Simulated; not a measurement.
# C2H6SSe: atomisation energy from a Python script

The task is an atomisation energy, for C2H6SSe.

Program: an electronic-structure code, driven from Python. Level of theory: B3LYP/def2-SVP. These are calculated values, not measurements.

### Step 1. The system

Bond lengths: C1–S2 1.780 Å, S2–C3 1.812 Å, C3–Se4 2.019 Å, C1–H5 1.114 Å, C1–H6 1.186 Å, C1–H7 1.104 Å, C3–H8 1.141 Å, C3–H9 1.057 Å, Se4–H10 1.511 Å. Angles: C1–S2–C3 93.1°, S2–C1–H5 113.4°, S2–C1–H6 108.2°, S2–C1–H7 112.8°, H5–C1–H6 105.1°, H5–C1–H7 111.0°, H6–C1–H7 105.7°, S2–C3–Se4 110.2°, S2–C3–H8 108.1°, S2–C3–H9 112.3°, Se4–C3–H8 103.3°, Se4–C3–H9 113.4°, H8–C3–H9 109.0°, C3–Se4–H10 90.4°.

Input file c2h6sse.xyz:

```xyz
10

C    -1.22350    0.79680   -0.46240
S    -0.20540    0.74500    0.99670
C     0.48540   -0.87720    0.57800
Se    1.98350   -0.67320   -0.76030
H    -1.99660   -0.00430   -0.49030
H    -1.83240    1.81460   -0.45330
H    -0.63420    0.81010   -1.39560
H     1.01260   -1.28750    1.50250
H    -0.25880   -1.56310    0.27340
H     2.75260    0.18760    0.21420
```

### Step 2. The code

c2h6sse_tae.py reads:

```python
# -*- coding: utf-8 -*-
"""Energy to split C2H6SSe into its atoms."""

from collections import Counter

import dft as az


def energy(molecule, charge=0, unpaired=0):
    calc = (
        molecule.calculation()
        .basis(gaussian="def2-SVP")
        .functional("B3LYP")
    )
    if charge:
        calc = calc.charge(charge)
    if unpaired:
        calc = calc.spin("collinear", total=unpaired)
    report = calc.run().report
    if report["published_state_doubts"]:
        print("  doubts:", report["published_state_doubts"])
    return report["free_energy_ev"]


def main():
    c2h6sse = az.Crystal.molecule_from_extxyz("c2h6sse.xyz")

    # unpaired electrons of the ground-state atoms
    unpaired = {"C": 2, "S": 2, "Se": 2, "H": 1}
    counts = Counter(site.symbol for site in c2h6sse.cartesian_sites)
    atom_energy = {s: energy(az.Crystal.molecule().atom(s, (0, 0, 0)), 0, unpaired[s]) for s in counts}
    whole = energy(c2h6sse, 0, 0)
    for s, e in atom_energy.items():
        print(f"{s:2s} x{counts[s]}  {e:14.5f} eV")
    print(f"C2H6SSe: {whole:.5f} eV")
    split = sum(counts[s] * e for s, e in atom_energy.items()) - whole
    print(f"atomisation energy (no zero-point term): {96.485332 * split:.1f} kJ/mol, {split / sum(counts.values()):.3f} eV an atom")


if __name__ == "__main__":
    main()
```

### Step 3. The calls as engine input

The package turns the script's settings into the engine's input (first run):

```yaml
crystal:
  periodic: [false, false, false]
  atoms:
    - { symbol: C, position_ang: [0.0, 0.0, 0.0] }
basis:
  gaussian:
    orbitals: def2-SVP
hamiltonian:
  xc: b3lyp
magnetization:
  spin_polarized: true
  initial_magnetization: 2.0
```

### Step 4. The run

Run with:

```sh
$ python c2h6sse_tae.py
```

Output:

```text
C  x2     -1028.97301 eV
S  x1    -10830.00002 eV
Se x1    -65340.80100 eV
H  x6       -13.63995 eV
C2H6SSe: -78344.81885 eV
atomisation energy (no zero-point term): 3302.9 kJ/mol, 3.423 eV an atom
```

Run time: 9.7 s. Hardware: 1 thread of Arm Neoverse N1, shared host; peak memory 0.29 GiB.

### Step 5. What changed from run to run

The engine's inputs for some of the other runs:

Run 2, against run 1:

```diff
@@ -4 +4 @@
-    - { symbol: C, position_ang: [0.0, 0.0, 0.0] }
+    - { symbol: S, position_ang: [0.0, 0.0, 0.0] }
```

Run 4, against run 1:

```diff
@@ -4 +4 @@
-    - { symbol: C, position_ang: [0.0, 0.0, 0.0] }
+    - { symbol: H, position_ang: [0.0, 0.0, 0.0] }
@@ -12 +12 @@
-  initial_magnetization: 2.0
+  initial_magnetization: 1.0
```

Run 5, against run 1:

```diff
@@ -4 +4,10 @@
-    - { symbol: C, position_ang: [0.0, 0.0, 0.0] }
+    - { symbol: C, position_ang: [-1.2235, 0.7968, -0.4624] }
+    - { symbol: S, position_ang: [-0.2054, 0.745, 0.9967] }
+    - { symbol: C, position_ang: [0.4854, -0.8772, 0.578] }
+    - { symbol: Se, position_ang: [1.9835, -0.6732, -0.7603] }
+    - { symbol: H, position_ang: [-1.9966, -0.0043, -0.4903] }
+    - { symbol: H, position_ang: [-1.8324, 1.8146, -0.4533] }
+    - { symbol: H, position_ang: [-0.6342, 0.8101, -1.3956] }
+    - { symbol: H, position_ang: [1.0126, -1.2875, 1.5025] }
+    - { symbol: H, position_ang: [-0.2588, -1.5631, 0.2734] }
+    - { symbol: H, position_ang: [2.7526, 0.1876, 0.2142] }
@@ -10,3 +18,0 @@
-magnetization:
-  spin_polarized: true
-  initial_magnetization: 2.0
```

### Step 6. What each run gave

From the records of these 5 runs:

| run | system | unpaired or total moment | energy (eV) | <S²> | SCF cycles | CPU time (s) |
| --- | --- | --- | --- | --- | --- | --- |
| 1 | C | 2 | -1028.9730 | 2.00 | 10 | 0.19 |
| 2 | S | 2 | -10830.0000 | 2.00 | 13 | 0.31 |
| 3 | Se | 2 | -65340.8010 | 2.00 | 22 | 1.1 |
| 4 | H | 1 | -13.6399 | 0.75 | 6 | 0.08 |
| 5 | C2H6SSe | not set | -78344.8188 | 0.00 | 17 | 7.3 |

Totals carry meaning only in balanced differences at one level of theory.

### Step 7. Summary of results

| quantity | value |
| --- | --- |
| atomisation energy, no zero point | 3302.9 kJ/mol |
| runs compared | 5 |

What this shows: Zero-point motion and spin-orbit terms of the atoms are left out, and both would lower it. 3302.9 kJ/mol from the electronic energies, without the zero-point term. The geometry is a force-field or estimated start, not a minimum of this method, and the basis set is short of its limit. All parts are taken at fixed geometry, without zero-point energy. b3lyp holds the VWN-RPA fit, as in Gaussian; the form of ORCA and Turbomole is b3lyp5. The spin-orbit lowering of heavy atoms is left out.
